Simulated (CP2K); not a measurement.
# MNDO run of SiHBrCl (SMILES Cl[SiH]Br)

What is the energy difference between two shapes of SiHBrCl at MNDO? 

The results are computed with CP2K 2026.2.

4 further runs of the same task are left out: 4 set aside as unsound or not needed.

**1. The molecule**

SiHBrCl: 4 atoms, total charge 0, spin state doublet. As SMILES, `Cl[SiH]Br`. Geometry: relaxed at GFN2-xTB.

Bond lengths: Cl1–Si2 2.020 Å, Si2–Br3 2.226 Å, Si2–H4 1.451 Å. Angles: Cl1–Si2–Br3 110.5°, Cl1–Si2–H4 111.8°, Br3–Si2–H4 105.1°.

**2. A single-point energy at MNDO**

molecule.xyz

```xyz
4

Cl    -1.777020    -0.195380    -0.658880
Si    -0.132290     0.228100     0.435140
Br     1.345300    -1.430380     0.292250
H      0.564010     1.397660    -0.068510
```

calc.inp

```
&FORCE_EVAL
  METHOD QUICKSTEP
  &DFT
    CHARGE 0
    MULTIPLICITY 2
    SPIN_POLARIZED T
    &QS
      METHOD MNDO
      EPS_DEFAULT 1.0E-10
      &SE
        &COULOMB
          CUTOFF [angstrom] 50
          RC_RANGE [angstrom] 0
        &END
        &EXCHANGE
          CUTOFF [angstrom] 50
          RC_RANGE [angstrom] 0
        &END
      &END
    &END
    &POISSON
      PERIODIC NONE
      POISSON_SOLVER ANALYTIC
    &END
    &SCF
      SCF_GUESS ATOMIC
      EPS_SCF 1.0E-07
      MAX_SCF 30
      &OT ON
        MINIMIZER DIIS
        PRECONDITIONER FULL_ALL
      &END
      &OUTER_SCF
        EPS_SCF 1.0E-07
        MAX_SCF 10
      &END
    &END
    # extra output
    &PRINT
      &MOMENTS
        PERIODIC F
        REFERENCE COM
        MAX_MOMENT 1
      &END
      &MO_CUBES
        NLUMO 5
        NHOMO -1
        WRITE_CUBE F
      &END
      &HIRSHFELD OFF
      &END
    &END
  &END
  &SUBSYS
    # box in angstrom
    &CELL
      ABC [angstrom] 13.1 12.8 11.1
      PERIODIC NONE
    &END
    &TOPOLOGY
      COORD_FILE_NAME molecule.xyz
      COORD_FILE_FORMAT XYZ
      &CENTER_COORDINATES
      &END
    &END
  &END
&END
&GLOBAL
  PROJECT calc
  RUN_TYPE ENERGY
  PRINT_LEVEL MEDIUM
&END
```

Run with:

```
$ OMP_NUM_THREADS=1 cp2k.psmp -i calc.inp > calc.out 2>&1
```

Standard output:

```text
CP2K| version string:                                       CP2K version 2026.2
[...]
 GLOBAL| Method name                                                        CP2K
[...]
 GLOBAL| Run type                                                         ENERGY
[...]
                             - Atoms:                                          4
[...]
                             - Spherical basis functions:                     13
[...]
 Number of electrons:                                                         10
[...]
     1 OT DIIS     0.15E+00    0.0     0.12715319       -28.2946305119 -2.83E+01
[...]
     5 OT DIIS     0.15E+00    0.0     0.00000004       -29.5833812969 -2.53E-12
  *** SCF run converged in     5 steps ***
  Core-core repulsion energy [eV]:                            626.73200455229721
  Core Hamiltonian energy [eV]:                             -1357.09549769492105
  Two-electron integral energy [eV]:                         -149.28250220284173
  Electronic energy [eV]:                                   -1431.73674879634200
  Total energy [eV]:                                         -805.00474424404456
  Atomic reference energy [eV]:                               803.92087882396993
  Heat of formation [kcal/mol]:                               -24.99453234328626
[...]
 SE_DIPOLE| Moment [Debye]          0.21377632      -2.92598605      -1.90796587
 SE_DIPOLE| Derivative [a.u.]       0.00000000       0.00000000       0.00000000
 *** WARNING in qs_scf_post_se.F:140 :: Printing of MO cube files not ***
 *** implemented for Semi-Empirical method.                           ***
 ENERGY| Total FORCE_EVAL ( QS ) energy [hartree]            -29.583381296871721
[...]
```

It took 1 s on 1 thread of Arm Neoverse N1, shared host; peak memory 0.14 GiB.

**3. The distorted shape at the same level**

molecule.xyz

```xyz
4

Cl    -1.924274    -0.107033    -0.661694
Si     0.007708     0.073619     0.412260
Br     1.353510    -1.397087     0.186261
H      0.577790     1.285339     0.012901
```

calc.inp

```
&FORCE_EVAL
 METHOD QS
 &DFT
  CHARGE 0
  MULTIPLICITY 2
  LSD T
  # Quickstep
  &QS
   METHOD MNDO
   EPS_DEFAULT 1.0E-10
   &SE
    &COULOMB
     CUTOFF [angstrom] 50
     RC_RANGE [angstrom] 0
    &END
    &EXCHANGE
     CUTOFF [angstrom] 50
     RC_RANGE [angstrom] 0
    &END
   &END
  &END
  # cluster boundary conditions
  &POISSON
   PERIODIC NONE
   POISSON_SOLVER ANALYTIC
  &END
  &SCF
   SCF_GUESS ATOMIC
   EPS_SCF 1.0E-07
   MAX_SCF 30
   &OT ON
    MINIMIZER DIIS
    PRECONDITIONER FULL_ALL
   &END
   &OUTER_SCF
    EPS_SCF 1.0E-07
    MAX_SCF 10
   &END
  &END
  &PRINT
   &MOMENTS
    PERIODIC F
    REFERENCE COM
    MAX_MOMENT 1
   &END
   &MO_CUBES
    NLUMO 5
    NHOMO -1
    WRITE_CUBE F
   &END
   &HIRSHFELD OFF
   &END
  &END
 &END
 # structure
 &SUBSYS
  # vacuum box
  &CELL
   ABC [angstrom] 13.3 12.7 11.1
   PERIODIC NONE
  &END
  &TOPOLOGY
   COORD_FILE_NAME molecule.xyz
   COORD_FILE_FORMAT XYZ
   &CENTER_COORDINATES
   &END
  &END
 &END
&END

&GLOBAL
 PROJECT_NAME calc
 RUN_TYPE ENERGY
 PRINT_LEVEL MEDIUM
&END
```

Run with:

```
$ OMP_NUM_THREADS=1 cp2k.psmp -i calc.inp -o calc.out
```

Standard output:

```text
CP2K| version string:                                       CP2K version 2026.2
[...]
 GLOBAL| Method name                                                        CP2K
[...]
 GLOBAL| Run type                                                         ENERGY
[...]
                             - Atoms:                                          4
[...]
                             - Spherical basis functions:                     13
[...]
 Number of electrons:                                                         10
[...]
     1 OT DIIS     0.15E+00    0.0     0.12572022       -28.3243744831 -2.83E+01
[...]
     5 OT DIIS     0.15E+00    0.0     0.00000005       -29.5704089879 -3.36E-12
  *** SCF run converged in     5 steps ***
  Core-core repulsion energy [eV]:                            623.63644243252043
  Core Hamiltonian energy [eV]:                             -1356.76800214566379
  Two-electron integral energy [eV]:                         -143.04038010344101
  Electronic energy [eV]:                                   -1428.28819219738443
  Total energy [eV]:                                         -804.65174976486401
  Atomic reference energy [eV]:                               803.92087882396993
  Heat of formation [kcal/mol]:                               -16.85428562679437
[...]
 SE_DIPOLE| Moment [Debye]         -1.59013969      -1.80875162      -2.09753437
 SE_DIPOLE| Derivative [a.u.]       0.00000000       0.00000000       0.00000000
 *** WARNING in qs_scf_post_se.F:140 :: Printing of MO cube files not ***
 *** implemented for Semi-Empirical method.                           ***
 ENERGY| Total FORCE_EVAL ( QS ) energy [hartree]            -29.570408987890985
[...]
```

It took 1 s on 1 thread of Arm Neoverse N1, shared host; peak memory 0.14 GiB.

**4. Outcome**

At MNDO:

| quantity | value |
| --- | --- |
| first shape: total energy | -29.58338 Eh |
| first shape: dipole moment | 3.50 D |
| first shape: heat of formation | -25.0 kcal/mol |
| distorted shape: total energy | -29.57041 Eh |
| distorted shape: dipole moment | 3.19 D |
| distorted shape: heat of formation | -16.9 kcal/mol |
| energy change with the atoms displaced | 0.353 eV |

What this shows: With the atoms displaced the energy rises by 0.35 eV (34.1 kJ/mol). The first shape isn't relaxed at this level, so the change isn't measured from a minimum.
